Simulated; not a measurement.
# BeS: a closer look at a trial structure, part 3 of 4

This session takes a relaxed cell of BeS and sets out to compute bands, density of states and charges, tighten the relaxation, compute its phonons and get the carriers' masses.

DFT PBE, scalar-relativistic, plane waves, PAW. The steps go on from the part before.

### Step 7. Phonon dispersion

Contents of input.yaml:

```yaml
crystal:
  lattice:
    - [6.2110542408, 0.0, 0.0]
    - [0.0, 3.495161834, 0.0]
    - [0.0, 0.0, 5.9563238308]
  atoms:
    - { symbol: Be, position: [0.8529097032, 0.75, 0.4098994878] }
    - { symbol: Be, position: [0.6470902968, 0.25, 0.9098994878] }
    - { symbol: Be, position: [0.3529097032, 0.75, 0.0901005122] }
    - { symbol: Be, position: [0.1470902968, 0.25, 0.5901005122] }
    - { symbol: S, position: [0.8003040509, 0.25, 0.5980624318] }
    - { symbol: S, position: [0.6996959491, 0.75, 0.0980624318] }
    - { symbol: S, position: [0.3003040509, 0.25, 0.9019375682] }
    - { symbol: S, position: [0.1996959491, 0.75, 0.4019375682] }
basis:
  ecutwfc: 420
kpoints:
  mp_grid: { grid: [4, 6, 4] }
hamiltonian:
  xc: pbe
scf:
  occupations: { method: fixed }
output:
  eigenvalues: true
phonons:
  method: dfpt
  dielectric: true
  rigid_motions: translations
  eigenvectors: true
  qmesh: [1, 2, 1]
  temperatures: { t_max: 1000, t_step: 100 }
  qpath:
    path:
      - [[0.0, 0.0, 0.0], [0.5, 0.0, 0.0], [0.5, 0.5, 0.0], [0.0, 0.5, 0.0], [0.0, 0.0, 0.0], [0.0, 0.0, 0.5], [0.5, 0.0, 0.5], [0.5, 0.5, 0.5], [0.0, 0.5, 0.5], [0.0, 0.0, 0.5]]
      - [[0.5, 0.0, 0.0], [0.5, 0.0, 0.5]]
      - [[0.0, 0.5, 0.0], [0.0, 0.5, 0.5]]
      - [[0.5, 0.5, 0.0], [0.5, 0.5, 0.5]]
    npoints: 8
```

Run with:

```sh
> dft run input.yaml --threads 1 --pin off --max-ram 2560MiB --backend cpu --events-out ev --progress --plain --runs-dir out
```

What it wrote:

```text
Warning: phonons: the dynamical matrix that this run interpolates holds no multipole term above the dipole-dipole one, and a site of this crystal is no centre of inversion, so its interpolated transverse optical and acoustic branches and sound speeds can stay off near Gamma, and the density of states and the thermodynamics with them. What a run solves at a wave vector of phonons.qpoints, Gamma apart, where the deck admits one, is free of this, and under fd what a larger phonons.supercell samples
Warning: RAYON_NUM_THREADS=1 ignored (pool sized by the plan → 1); use --threads N
Engine: dft, aarch64-unknown-linux-gnu
Pseudopotentials: kind: paw
Pseudopotential: Be, paw, valence charge 2, recommended cutoff 420 eV (normal), Be.paw
Pseudopotential: S, paw, valence charge 6, recommended cutoff 420 eV (normal), S.paw
Functional definition: PBE
  parameter kappa = 0.804
  parameter beta = 0.06672455060314922
  exchange = pbe_x(kappa = kappa, mu = beta*pi^2/3)
  correlation = pbe_c(beta = beta)
Crystal: 8 atoms, lattice volume = 129.304 Å³
Basis set: ecut = 420 eV, 2545 PW (Γ), exchange–correlation on 96×48×80 points (8 copies of the dense FFT grid, shifted against one another)
Bands: 24, of which v1, the nominal top of the filled ones, is band 16 counted from 1 (15 counted from 0)
Symmetry: 8 space group operations
k-points: 52 of 96 (irreducible under 1 space group operation, time reversal used)
Non-local potential: Be, projectors of the file, l = 0: 2, l = 1: 2, l = 2: 1
Non-local potential: S, projectors of the file, l = 0: 2, l = 1: 2, l = 2: 2
PAW form: soft (Blöchl's): semilocal exchange-correlation on the pseudo side does not see the compensation charge
PAW one-centre angular grid: Be, 110 points (default); XC on 64 Gauss nodes
PAW one-centre angular grid: S, 110 points (default); XC on 64 Gauss nodes
Initial density: superposition of atomic densities (neutral atoms: chi_scale 0, normalization atom), corrected by the library's trained network
Initial wavefunctions: pseudopotential atomic-orbital guess
Functional: x = pbe(κ = 0.804, μ = 0.2195149727645171), c = pbe(β = 0.06672455060314922)
SCF iter   1: F=—  HF=-3987.074285 eV  |F-HF|=—  |Δ(HF+E_count)|=         —  Δρ=1.35e-3  dr2=2.03e-3  ethr=1.77e-3  ⟨swp⟩=5.5  Hψ=6209  notcnv=0  defer=287
preconditioner: auto → Resta (q_TF=auto, 2.162 Å⁻¹)  ε∞=3.9  [insulator: Δε(μ)=4.096 eV  Ē_g=10.916 eV  n_scr=22 (ndim 8)  ℏωp=18.5 eV  f_vac=0.008  ε∞_Penn≈3.9]
SCF iter   2: F=—  HF=-3987.073137 eV  |F-HF|=—  |Δ(HF+E_count)|=   1.15e-3  Δρ=7.24e-4  dr2=5.07e-4  ethr=6.36e-6  ⟨swp⟩=2.4  Hψ=2423  notcnv=0  defer=306
SCF iter   3: F=—  HF=-3987.073465 eV  |F-HF|=—  |Δ(HF+E_count)|=   3.29e-4  Δρ=2.45e-4  dr2=7.12e-5  ethr=1.58e-6  ⟨swp⟩=2.6  Hψ=1953  notcnv=0  defer=306
SCF iter   4: F=—  HF=-3987.073539 eV  |F-HF|=—  |Δ(HF+E_count)|=   7.40e-5  Δρ=7.08e-5  dr2=6.91e-6  ethr=2.23e-7  ⟨swp⟩=2.3  Hψ=1911  notcnv=0  defer=231
SCF iter   5: F=—  HF=-3987.073540 eV  |F-HF|=—  |Δ(HF+E_count)|=   8.43e-7  Δρ=1.01e-5  dr2=1.42e-7  ethr=2.16e-8  ⟨swp⟩=2.0  Hψ=1706  notcnv=0  defer=166
SCF iter   6: F=—  HF=-3987.073541 eV  |F-HF|=—  |Δ(HF+E_count)|=   4.97e-7  Δρ=2.29e-6  dr2=6.56e-9  ethr=4.45e-10  ⟨swp⟩=2.0  Hψ=1931  notcnv=0  defer=152
SCF iter   7: F=—  HF=-3987.073541 eV  |F-HF|=—  |Δ(HF+E_count)|=   6.70e-9  Δρ=6.63e-7  dr2=7.29e-10  ethr=2.05e-11  ⟨swp⟩=2.0  Hψ=1823  notcnv=0  defer=152
SCF iter   8: F=-3987.073541 eV  HF=-3987.073541 eV  |F-HF|=3.82e-11  |Δ(HF+E_count)|=  5.50e-11  Δρ=2.17e-7  dr2=8.58e-11  ethr=1.00e-12  ⟨swp⟩=13.8  Hψ=8910  notcnv=0
SCF 1 converged in 8 iterations: F = -3987.073541 eV  dr2 = 8.58e-11
DFPT response loops at Γ: preconditioner auto → none (the input reference at scf.mixing.eps_inf says where Resta's filter doesn't serve); β = 0.50; Broyden in place of MSR1
── the response to a field inside a basis, on 6×8×6 k-points: an SCF that follows is theirs, and a resumed run solves both again ──
Bands: 17, of which v1, the nominal top of the filled ones, is band 16 counted from 1 (15 counted from 0)
k-points: 36 of 288
Initial density: handed on by an earlier stage of this run
Initial wavefunctions: pseudopotential atomic-orbital guess (no wavefunctions were taken with the density)
Eigensolver: Dense (36 Hₖ)
SCF iter   1: F=—  HF=-3987.067791 eV  |F-HF|=—  |Δ(HF+E_count)|=         —  Δρ=1.14e-4  dr2=3.14e-6  ethr=1.00e-1
preconditioner: auto → Resta (q_TF=auto, 2.162 Å⁻¹)  ε∞=4.7  [insulator: Δε(μ)=4.127 eV  Ē_g=9.595 eV  n_scr=22 (ndim 8)  ℏωp=18.5 eV  f_vac=0.006  ε∞_Penn≈4.7]
SCF iter   2: F=—  HF=-3987.067796 eV  |F-HF|=—  |Δ(HF+E_count)|=   4.92e-6  Δρ=6.19e-5  dr2=9.65e-7  ethr=9.80e-9
SCF iter   3: F=-3987.067798 eV  HF=-3987.067798 eV  |F-HF|=2.47e-9  |Δ(HF+E_count)|=   2.05e-6  Δρ=2.39e-6  dr2=6.02e-9  ethr=3.02e-9
SCF 1 converged in 3 iterations: F = -3987.067798 eV  dr2 = 6.02e-9
DFPT response loops at Γ: mixed as the last ones told, above
WARN: field response: ε∞ stands inside a basis, on 6×8×6 points; the force constants stand on the 4×6×4 k-mesh, whose period is 13.38 times the interband length at k = (0.0000, 0.0000, 0.0000), direct gap 4.210 eV, under 14: take them and everything formed from them as unconverged, and compare with a denser kpoints.mp_grid
NSCF: frozen V_eff on 36 k-points
NSCF: frozen V_eff on 80 k-points
DFPT response loops at q = (0, -0.5, 0) (fractional): preconditioner auto → Resta (q_TF=auto, 2.162 Å⁻¹)  ε∞=3.8 (no band partly filled); β = 1.00, the filter's whole step (`scf.mixing.beta` (0.50) is not read by the response loops at its default; to damp them type it under 1.00, their step now; it binds the ground state too); Broyden in place of MSR1
SCF converged after 8 iterations
Free energy (F): -3987.073541 eV
Harris-Foulkes:  -3987.073541 eV  (|F-HF|=3.82e-11)
Internal energy: -3987.073541 eV  (E = F + TS)
E sigma→0 (E₀):  -3987.073541 eV
Fermi energy:    3.880654 eV
--- Per-component energies (eV) ---
  E_band       = -34.099140
  E_kinetic    = 510.582247
  E_local      = -609.798862  (includes V_loc(G=0)·N_el)
  E_nonlocal   = 130.741737
  E_hartree    = 196.693983
  E_xc         = -467.933059
  E_vxc        = -433.501504  (∫ρ·V_xc dr)
  E_paw        = -2639.586527  (= ΣΔE_a)
  E_vpaw       = -25.510752  (= ΣTr[D̂ρ^β])
  E_aug_tail   = 0.000005  (compensation charges beyond the density's cutoff)
  E_ewald      = -1107.773063
  E_smearing   = -0.000000  (= −TS)
  E_closure    = 0.000000  (closes the sum)
  Σ components = -3987.073541   (vs F -3987.073541, Δ=0.00e0)
--- Band table (eV; the first three rows and the last of 52) ---
  k-point 0: bands = ["-9.4380", "-8.2967", "-8.0029", "-7.4464", "-1.3265", "-0.7946", "0.0396", "0.2382", "1.1830", "1.5541", "2.4121", "2.7731", "3.5443", "3.5865", "3.8266", "3.8807", "8.0911", "8.4307", "9.4028", "9.5465", "9.7480", "10.0054", "10.1232", "10.1296"]
  k-point 1: bands = ["-9.3099", "-8.5261", "-7.9127", "-7.4995", "-1.4530", "-0.4817", "-0.0179", "0.6177", "1.3250", "2.1325", "2.1779", "2.8839", "2.9117", "2.9134", "3.6566", "3.6940", "8.0785", "8.3409", "9.6763", "9.9091", "9.9411", "10.1201", "10.1263", "10.4712"]
  k-point 2: bands = ["-8.9618", "-8.9618", "-7.6946", "-7.6946", "-1.1533", "-1.1533", "1.3793", "1.3793", "1.6335", "1.6335", "1.7088", "1.7088", "3.0974", "3.0974", "3.2774", "3.2774", "8.1395", "8.1395", "9.7748", "9.7748", "10.2307", "10.2307", "10.9085", "10.9085"]
  k-point 51: bands = ["-7.8199", "-7.8199", "-7.8199", "-7.8199", "-1.2066", "-1.2066", "-1.2066", "-1.2066", "1.6580", "1.6580", "1.6580", "1.6580", "2.4596", "2.4596", "2.4596", "2.4596", "8.7260", "8.7260", "8.7260", "8.7260", "9.8177", "9.8177", "9.8177", "9.8177"]
--- Phonons (Γ-DFPT): 6 representative perturbations + reference, on 52 of 96 k-points (Σ response iterations 18) ---
  k mesh reduced under 1 symmetry operation, with k and −k counted as one. Each operation leaves every solved perturbation unchanged. A smaller set is not considered because the run solves the response to a homogeneous field
  ASR residual: 1.554e-4 → 0.000e0 eV/Å²; symmetrization residual: 1.022e-6 eV/Å²
  ASR residual per site (eV/Å²): 1.27e-4 1.27e-4 1.27e-4 1.27e-4 1.55e-4 1.55e-4 1.55e-4 1.55e-4
  Γ frequencies (cm⁻¹): 0.00 0.00 0.00 106.53 161.68 161.73 209.71 211.15 234.07 251.61 310.80 386.49 408.09 421.64 473.63 516.23 518.22 531.24 560.90 564.03 585.26 586.56 597.94 635.99
  ε∞ (high-frequency dielectric tensor):
        4.532760     0.000000     0.000000
        0.000000     4.856419     0.000000
        0.000000     0.000000     4.730494
  ε⁰ (static dielectric tensor: ions relaxed, cell fixed):
        7.446767     0.000000     0.000000
        0.000000     6.809188    -0.000000
        0.000000    -0.000000     6.495488
  ε⁰ − ε∞ (ionic part):
        2.914007     0.000000     0.000000
        0.000000     1.952769    -0.000000
        0.000000    -0.000000     1.764994
  softest optical mode at Γ: 106.53 cm⁻¹; the repairs (sum rule, projections) moved no ω² at Γ by more than (2.22 cm⁻¹)²
  Born effective charges Z* (e; rows j = field, columns β = displacement):
    site 0:
         1.53530    0.00000    0.60029
        -0.00000    1.68499    0.00000
         0.36476    0.00000    1.63110
    site 1:
         1.53530   -0.00000   -0.60029
         0.00000    1.68499    0.00000
        -0.36476    0.00000    1.63110
    site 2:
         1.53530   -0.00000   -0.60029
        -0.00000    1.68499    0.00000
        -0.36476    0.00000    1.63110
    site 3:
         1.53530    0.00000    0.60029
         0.00000    1.68499    0.00000
         0.36476    0.00000    1.63110
    site 4:
        -1.53530    0.00000    0.34253
        -0.00000   -1.68499    0.00000
         0.41515    0.00000   -1.63110
    site 5:
        -1.53530   -0.00000   -0.34253
        -0.00000   -1.68499    0.00000
        -0.41515    0.00000   -1.63110
    site 6:
        -1.53530   -0.00000   -0.34253
        -0.00000   -1.68499    0.00000
        -0.41515    0.00000   -1.63110
    site 7:
        -1.53530   -0.00000    0.34253
        -0.00000   -1.68499    0.00000
         0.41515    0.00000   -1.63110
  Z* charge neutrality: 9.403e-3 e pre-enforcement
  solved inside a basis spanned on kpoints, on 6×8×6 k-points, its susceptibility summed on 6×12×6: ε∞ is read to err by 1.5e-2, Z* by 1.0e-2 e (field_mesh: kpoints solves on kpoints); Z* is corrected for what the basis lacks
  optical modes at Γ without the LO–TO term, one row a degenerate level:
      ω (cm⁻¹)  modes    IR ((D/Å)²/amu)
        106.53      1             0.0000
        161.68      1             0.0000
        161.73      1             0.0000
        209.71      1             0.0087
        211.15      1             0.0000
        234.07      1             0.0000
        251.61      1             0.0000
        310.80      1             3.5433
        386.49      1             0.0000
        408.09      1             0.0000
        421.64      1             0.0000
        473.63      1            31.3909
        516.23      1             0.0000
        518.22      1             0.0000
        531.24      1             5.3796
        560.90      1            37.2451
        564.03      1             0.0000
        585.26      1             0.0150
        586.56      1             0.0000
        597.94      1            31.3713
        635.99      1             0.0000
  optical modes at Γ + LO–TO along q̂ = [1.0000, 0.0000, 0.0000]:
      ω (cm⁻¹)  modes    IR ((D/Å)²/amu)
        106.53      1             0.0000
        161.68      1             0.0000
        161.73      1             0.0000
        209.71      1             0.0087
        211.15      1             0.0000
        234.07      1             0.0000
        251.61      1             0.0000
        321.30      1             0.9137
        386.49      1             0.0000
        408.09      1             0.0000
        421.64      1             0.0000
        516.23      1             0.0000
        518.22      1             0.0000
        531.24      1             5.3796
        560.90      1            37.2451
        564.03      1             0.0000
        583.84      1             9.6512
        586.56      1             0.0000
        588.67      1            24.3842
        597.94      1            31.3713
        635.99      1             0.0000
  optical modes at Γ + LO–TO along q̂ = [0.0000, 1.0000, 0.0000]:
      ω (cm⁻¹)  modes    IR ((D/Å)²/amu)
        106.53      1             0.0000
        161.68      1             0.0000
        161.73      1             0.0000
        209.71      1             0.0087
        211.15      1             0.0000
        234.07      1             0.0000
        251.61      1             0.0000
        310.80      1             3.5433
        386.49      1             0.0000
        408.09      1             0.0000
        421.64      1             0.0000
        473.63      1            31.3909
        516.23      1             0.0000
        518.22      1             0.0000
        531.24      1             5.3796
        564.03      1             0.0000
        585.26      1             0.0150
        586.56      1             0.0000
        597.94      1            31.3713
        635.99      1             0.0000
        664.16      1            37.2451
  optical modes at Γ + LO–TO along q̂ = [0.0000, 0.0000, 1.0000]:
      ω (cm⁻¹)  modes    IR ((D/Å)²/amu)
        106.53      1             0.0000
        161.68      1             0.0000
        161.73      1             0.0000
        209.76      1             0.0043
        211.15      1             0.0000
        234.07      1             0.0000
        251.61      1             0.0000
        310.80      1             3.5433
        386.49      1             0.0000
        408.09      1             0.0000
        421.64      1             0.0000
        473.63      1            31.3909
        516.23      1             0.0000
        518.22      1             0.0000
        537.98      1             0.7439
        560.90      1            37.2451
        564.03      1             0.0000
        585.26      1             0.0150
        586.56      1             0.0000
        635.99      1             0.0000
        691.73      1            36.0114
--- Phonons (arbitrary-q DFPT): 2 irreducible q on the 1×2×1 mesh ---
  q = [0.0000, 0.0000, 0.0000] (star 1, of the zone-centre solve; hermiticity 1.29e-7, symmetrization 6.46e-8): -0.00 -0.00 0.00 106.53 161.68 161.73 209.71 211.15 234.07 251.61 310.80 386.49 408.09 421.64 473.63 516.23 518.22 531.24 560.90 564.03 585.26 586.56 597.94 635.99
  q = [0.0000, -0.5000, 0.0000] (star 1, 6 solved perturbations on 40 of 96 k-point pairs; hermiticity 1.15e-7, symmetrization 4.13e-8): 151.66 151.66 189.92 189.92 241.14 241.14 269.81 269.81 296.30 296.30 354.45 354.45 411.80 411.80 421.78 421.78 531.64 531.64 540.99 540.99 583.44 583.44 621.68 621.68
  sum rule: each row above includes the acoustic sum rule's correction from the zone centre's row sums; it moved no ω² by more than (1.96 cm⁻¹)²
  mesh force constants: q→R imaginary residual 0.00e0; ASR residual 1.554e-4 → 0.000e0 eV/Å²; symmetrization residual 1.776e-15 eV/Å²
  interpolated dispersion: 101 rows × 24 modes
  density of states and harmonic sums: on the 10×18×11 q-mesh, interpolated from the force constants of a 1×2×1 supercell (with the dipole–dipole term)
  largest difference from the sums on the solved wave vectors: F 2.39e-1 eV, S 3.69e-4 and C_V 1.28e-4 eV/K
  zero-point energy: 0.559494 eV/cell   skipped modes (ω ≤ 0): 3   left out of the sums: 6.31e-5 of the cell's modes: C_V's classical limit lies that fraction below 3 k_B per atom; for a crystal, a wire or a layer, F and S can be off by more, and a phonons.interpolated_qmesh denser along its periods is the remedy for the sampling
```

Wall time 5.1 min (1 thread of Arm Neoverse V1, shared host); peak memory 1.1 GiB.

Frequencies at the path's corners, from the force constants of the 1×2×1 mesh (cm⁻¹):

```
point                                                                                      frequencies
    X      92 92 93 93 142 142 200 200 223 223 364 364 412 412 518 518 561 561 562 562 591 591 615 615
    S  174 174 174 174 242 242 242 242 334 334 334 334 417 417 417 417 535 535 535 535 606 606 606 606
    Y  152 152 190 190 241 241 270 270 296 296 354 354 412 412 422 422 532 532 541 541 583 583 622 622
    Z  112 112 126 126 176 176 187 187 230 230 334 334 403 403 507 507 535 535 546 546 589 589 668 668
    U  112 112 132 132 173 173 187 187 232 232 326 326 406 406 519 519 541 541 541 541 618 618 633 633
    R  176 176 176 176 229 229 229 229 354 354 354 354 417 417 417 417 544 544 544 544 590 590 590 590
    T  150 150 176 176 226 226 272 272 315 315 376 376 415 415 418 418 528 528 552 552 592 592 594 594
```

Phonon density of states in bins of 20 cm⁻¹:

(bin centre (cm⁻¹), share of modes (%)): (10, 0.0), (30, 0.1), (50, 0.3), (70, 0.6), (90, 1.2), (110, 2.1), (130, 3.3), (150, 4.6), (170, 4.8), (190, 4.8), (210, 5.4), (230, 4.4), (250, 3.8), (270, 2.2), (290, 1.5), (310, 2.9), (330, 3.1), (350, 2.8), (370, 2.1), (390, 3.2), (410, 5.4), (430, 1.5), (450, 1.4), (470, 1.7), (490, 1.7), (510, 1.7), (530, 6.5), (550, 7.1), (570, 4.8), (590, 6.2), (610, 4.5), (630, 3.2), (650, 1.0), (670, 0.3), (690, 0.0)

Harmonic thermodynamics from phthermo.tsv, per atom:

| T (K) | F_vib (meV) | S (k_B) | C_V (k_B) |
| --- | --- | --- | --- |
| 0 | 69.9 | 0.00 | 0.00 |
| 100 | 68.9 | 0.40 | 0.78 |
| 200 | 61.9 | 1.25 | 1.72 |
| 300 | 47.5 | 2.06 | 2.25 |
| 400 | 26.7 | 2.75 | 2.53 |
| 500 | 0.5 | 3.33 | 2.68 |
| 600 | -30.4 | 3.83 | 2.77 |
| 700 | -65.3 | 4.26 | 2.83 |
| 800 | -103.7 | 4.64 | 2.87 |
| 900 | -145.2 | 4.98 | 2.89 |
| 1000 | -189.4 | 5.29 | 2.91 |

### Step 8. Band edges anywhere in the zone

Contents of input.yaml:

```yaml
crystal:
  lattice:
    - [6.2094191658, 0.0, 0.0]
    - [0.0, 3.4952936425, 0.0]
    - [0.0, 0.0, 5.9567076928]
  atoms:
    - { symbol: Be, position: [0.8529453759, 0.75, 0.4098079008] }
    - { symbol: Be, position: [0.6470546241, 0.25, 0.9098079008] }
    - { symbol: Be, position: [0.3529453759, 0.75, 0.0901920992] }
    - { symbol: Be, position: [0.1470546241, 0.25, 0.5901920992] }
    - { symbol: S, position: [0.800192021, 0.25, 0.5979687868] }
    - { symbol: S, position: [0.699807979, 0.75, 0.0979687868] }
    - { symbol: S, position: [0.300192021, 0.25, 0.9020312132] }
    - { symbol: S, position: [0.199807979, 0.75, 0.4020312132] }
basis:
  ecutwfc: 420
kpoints:
  mp_grid: { grid: [4, 6, 4] }
  band_path: { path: [VBM, CBM], npoints: 2 }
hamiltonian:
  xc: pbe
scf:
  occupations: { method: gaussian, width: 0.02 }
output:
  forces: false
  stress: false
  eigenvalues: true
checkpoint:
  read: start.run
  write: ck
  compress: false
  write_wavefunctions: false
  write_every: 100000
```

Run with:

```sh
> dft run input.yaml --threads 1 --pin off --max-ram 2560MiB --backend cpu --events-out ev --progress --plain --runs-dir out
```

What it wrote, cut to the lines that bear on the results:

```text
[...]
SCF converged after 3 iterations
Free energy (F): -3987.073671 eV
[...]
E sigma→0 (E₀):  -3987.073671 eV
Fermi energy:    5.928064 eV
[...]
--- Band table (eV; the first three rows and the last of 36) ---
  k-point 0: bands = ["-9.4364", "-8.2946", "-8.0011", "-7.4446", "-1.3251", "-0.7944", "0.0414", "0.2388", "1.1848", "1.5573", "2.4146", "2.7754", "3.5447", "3.5881", "3.8285", "3.8832", "8.0926", "8.4316", "9.4052", "9.5481", "9.7479", "10.0039", "10.1232", "10.1325"]
[...]
```

It took 34 s on 1 thread of Arm Neoverse V1, shared host; peak memory 0.36 GiB.

start.run is the saved state of the run that this one goes on from.

[end of part 3 of 4]
